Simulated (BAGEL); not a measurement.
# C2HF5 (pentafluoroethane): HF/6-31G(d) (density fitting with cc-pvqz-jkfit, spherical functions)

What is the vertical ionisation energy of C2HF5 (pentafluoroethane) at HF/6-31G* (density fitting with cc-pvqz-jkfit, spherical functions)? 

The calculation is run with BAGEL 1.2.2.

**1. The molecule**

C2HF5 has 8 atoms, charge 0, and is taken as a singlet. As SMILES, `FC(F)C(F)(F)F`. Geometry: relaxed at PBE0-D4/def2-TZVP.

Bond lengths: F1–C2 1.342 Å, C2–F3 1.342 Å, C2–C4 1.535 Å, C4–F5 1.331 Å, C4–F6 1.325 Å, C4–F7 1.331 Å, C2–H8 1.094 Å. Some angles: F1–C2–F3 109.0°, F1–C2–C4 109.0°, F3–C2–C4 109.0°, C2–C4–F5 109.6°, C2–C4–F6 111.5°, C2–C4–F7 109.6°, F5–C4–F6 108.8°, F5–C4–F7 108.5°, F6–C4–F7 108.8°, F1–C2–H8 109.7°.

**2. The energy at HF/6-31G(d) (density fitting with cc-pvqz-jkfit, spherical functions)**

The input, hf.json:

```json
{ "bagel": [

{
  "title": "molecule",
  "basis": "6-31gs.json",
  "df_basis": "cc-pvqz-jkfit",
  "angstrom": "true",
  "geometry": [
    { "atom": "F", "xyz": [       1.108900,      -0.553860,       1.234420 ] },
    { "atom": "C", "xyz": [       0.191970,      -0.710550,       0.267130 ] },
    { "atom": "F", "xyz": [      -0.910270,      -1.264250,       0.795780 ] },
    { "atom": "C", "xyz": [      -0.167930,       0.666540,      -0.306450 ] },
    { "atom": "F", "xyz": [       0.918210,       1.227580,      -0.833280 ] },
    { "atom": "F", "xyz": [      -0.654150,       1.470010,       0.628030 ] },
    { "atom": "F", "xyz": [      -1.077870,       0.524920,      -1.267700 ] },
    { "atom": "H", "xyz": [       0.591130,      -1.360390,      -0.517920 ] }
  ]
},

{ "title": "hf" },

{ "title": "print", "file": "orbitals.molden", "orbitals": "true" }

]}
```

The basis set 6-31G* is read from a file made from the Basis Set Exchange's data (not shown).

Started as:

```sh
$ BAGEL_NUM_THREADS=1 BAGEL hf.json > hf.out
```

Output:

```text
* using 1 threads per process

  ===============================================================
  ===============================================================

  *** Geometry ***

  { "atom" : "F", "xyz" : [      2.095517,     -1.046644,      2.332716 ] },
  { "atom" : "C", "xyz" : [      0.362771,     -1.342745,      0.504803 ] },
  { "atom" : "F", "xyz" : [     -1.720161,     -2.389086,      1.503806 ] },
  { "atom" : "C", "xyz" : [     -0.317342,      1.259578,     -0.579107 ] },
  { "atom" : "F", "xyz" : [      1.735165,      2.319790,     -1.574671 ] },
  { "atom" : "F", "xyz" : [     -1.236164,      2.777916,      1.186805 ] },
  { "atom" : "F", "xyz" : [     -2.036879,      0.991955,     -2.395606 ] },
  { "atom" : "H", "xyz" : [      1.117074,     -2.570765,     -0.978727 ] },

  Number of auxiliary basis functions:      793

  Since a DF basis is specified, we compute 2- and 3-index integrals:
    o Being stored without compression. Storage requirement is 0.063 GB

  Number of basis functions:      100
  Number of electrons      :       58

    * METHOD: MOLECULE                             0.82

  *** RHF ***

  === Nuclear Repulsion ===
   360.7080805058

      * DIIS with orbital gradients will be used.

  === RHF iteration (6-31gs.json) ===
      0       -573.12187857          0.02461239           0.23
      1       -573.35306124          0.01706015           0.22
      2       -573.50718089          0.00124411           0.22
      3       -573.50909635          0.00021532           0.22
      4       -573.50915776          0.00007872           0.23
      5       -573.50916646          0.00002550           0.23
      6       -573.50916714          0.00000854           0.22
      7       -573.50916721          0.00000152           0.23
      8       -573.50916722          0.00000050           0.23
      9       -573.50916722          0.00000020           0.22
     10       -573.50916722          0.00000004           0.24
     11       -573.50916722          0.00000002           0.25
     12       -573.50916722          0.00000001           0.24
    * SCF iteration converged.

    * Permanent dipole moment:
           (   -0.243457,     0.424476,     0.433034) a.u.

    * METHOD: HF                                   3.34

    * METHOD: PRINT                                0.03

  ===============================================================
```

Run time: 4.5 s. Hardware: 1 thread of Arm Neoverse V1, shared host; peak memory 0.21 GiB.

**3. The doublet cation at the same level**

The input, input.json:

```json
{ "bagel": [

{
  "title": "molecule",
  "basis": "6-31gs.json",
  "df_basis": "cc-pvqz-jkfit",
  "angstrom": true,
  "geometry": [
    { "atom": "F", "xyz": [       1.108900,      -0.553860,       1.234420 ] },
    { "atom": "C", "xyz": [       0.191970,      -0.710550,       0.267130 ] },
    { "atom": "F", "xyz": [      -0.910270,      -1.264250,       0.795780 ] },
    { "atom": "C", "xyz": [      -0.167930,       0.666540,      -0.306450 ] },
    { "atom": "F", "xyz": [       0.918210,       1.227580,      -0.833280 ] },
    { "atom": "F", "xyz": [      -0.654150,       1.470010,       0.628030 ] },
    { "atom": "F", "xyz": [      -1.077870,       0.524920,      -1.267700 ] },
    { "atom": "H", "xyz": [       0.591130,      -1.360390,      -0.517920 ] }
  ]
},

{ "title": "uhf", "charge": 1, "nopen": 1 },

{ "title": "print", "file": "orbitals.molden", "orbitals": true }

]}
```

The basis set 6-31G* is read from a file made from the Basis Set Exchange's data (not shown).

Started as:

```sh
$ BAGEL_NUM_THREADS=1 BAGEL input.json > input.out
```

Output:

```text
* using 1 threads per process

  ===============================================================
  ===============================================================

  *** Geometry ***

  { "atom" : "F", "xyz" : [      2.095517,     -1.046644,      2.332716 ] },
  { "atom" : "C", "xyz" : [      0.362771,     -1.342745,      0.504803 ] },
  { "atom" : "F", "xyz" : [     -1.720161,     -2.389086,      1.503806 ] },
  { "atom" : "C", "xyz" : [     -0.317342,      1.259578,     -0.579107 ] },
  { "atom" : "F", "xyz" : [      1.735165,      2.319790,     -1.574671 ] },
  { "atom" : "F", "xyz" : [     -1.236164,      2.777916,      1.186805 ] },
  { "atom" : "F", "xyz" : [     -2.036879,      0.991955,     -2.395606 ] },
  { "atom" : "H", "xyz" : [      1.117074,     -2.570765,     -0.978727 ] },

  Number of auxiliary basis functions:      793

  Since a DF basis is specified, we compute 2- and 3-index integrals:
    o Being stored without compression. Storage requirement is 0.063 GB

  Number of basis functions:      100
  Number of electrons      :       58

    * METHOD: MOLECULE                             0.84

  *** Open-shell HF ***

  === Nuclear Repulsion ===
   360.7080805058

      * DIIS with orbital gradients will be used.

  === UHF iteration (6-31gs.json) ===
      0       -572.49770407          0.05752185           0.47
      1       -572.71321862          0.04721195           0.45
      2       -572.84774134          0.03386192           0.43
      3       -572.99932115          0.00123669           0.42
      4       -573.00009316          0.00056012           0.46
      5       -573.00029267          0.00026438           0.46
      6       -573.00039718          0.00018092           0.46
      7       -573.00046880          0.00013786           0.47
      8       -573.00055801          0.00008134           0.47
      9       -573.00059209          0.00004286           0.49
     10       -573.00059761          0.00002533           0.47
     11       -573.00059982          0.00001603           0.48
     12       -573.00060080          0.00001007           0.47
     13       -573.00060110          0.00000496           0.46
     14       -573.00060116          0.00000311           0.46
     15       -573.00060118          0.00000202           0.46
     16       -573.00060119          0.00000139           0.46
     17       -573.00060120          0.00000094           0.46
     18       -573.00060120          0.00000072           0.47
     19       -573.00060120          0.00000050           0.47
     20       -573.00060120          0.00000032           0.47
     21       -573.00060120          0.00000020           0.47
     22       -573.00060120          0.00000009           0.48
     23       -573.00060120          0.00000008           0.47
     24       -573.00060120          0.00000004           0.47
     25       -573.00060120          0.00000003           0.46
     26       -573.00060120          0.00000003           0.46
     27       -573.00060120          0.00000002           0.45
     28       -573.00060120          0.00000001           0.45
     29       -573.00060120          0.00000001           0.45
    * SCF iteration converged.

    * S^2 (UHF) is 0.7660

    * Permanent dipole moment:
           (   -0.485519,     1.139894,     0.388527) a.u.

    * METHOD: UHF                                 14.21

    * METHOD: PRINT                                0.03

  ===============================================================
```

It took 15 s on 1 thread of Arm Neoverse V1, shared host; peak memory 0.21 GiB.

**4. Summary of results**

Level: HF/6-31G* (density fitting with cc-pvqz-jkfit, spherical functions).

| quantity | value |
| --- | --- |
| singlet C2HF5: total energy | -573.50917 Eh |
| singlet C2HF5: dipole moment | 1.66 D |
| singlet C2HF5: HOMO energy | -14.94 eV |
| singlet C2HF5: LUMO energy | 6.64 eV |
| singlet C2HF5: HOMO–LUMO gap | 21.59 eV |
| doublet cation: total energy | -573.00060 Eh |
| doublet cation: ⟨S²⟩ | 0.766 |
| vertical ionisation energy (to the doublet cation) | 13.839 eV |

In words: Removing an electron at fixed nuclei costs 13.84 eV (1335 kJ/mol). The negative HOMO energy of the first species, 14.94 eV, lies 1.10 eV above that difference.
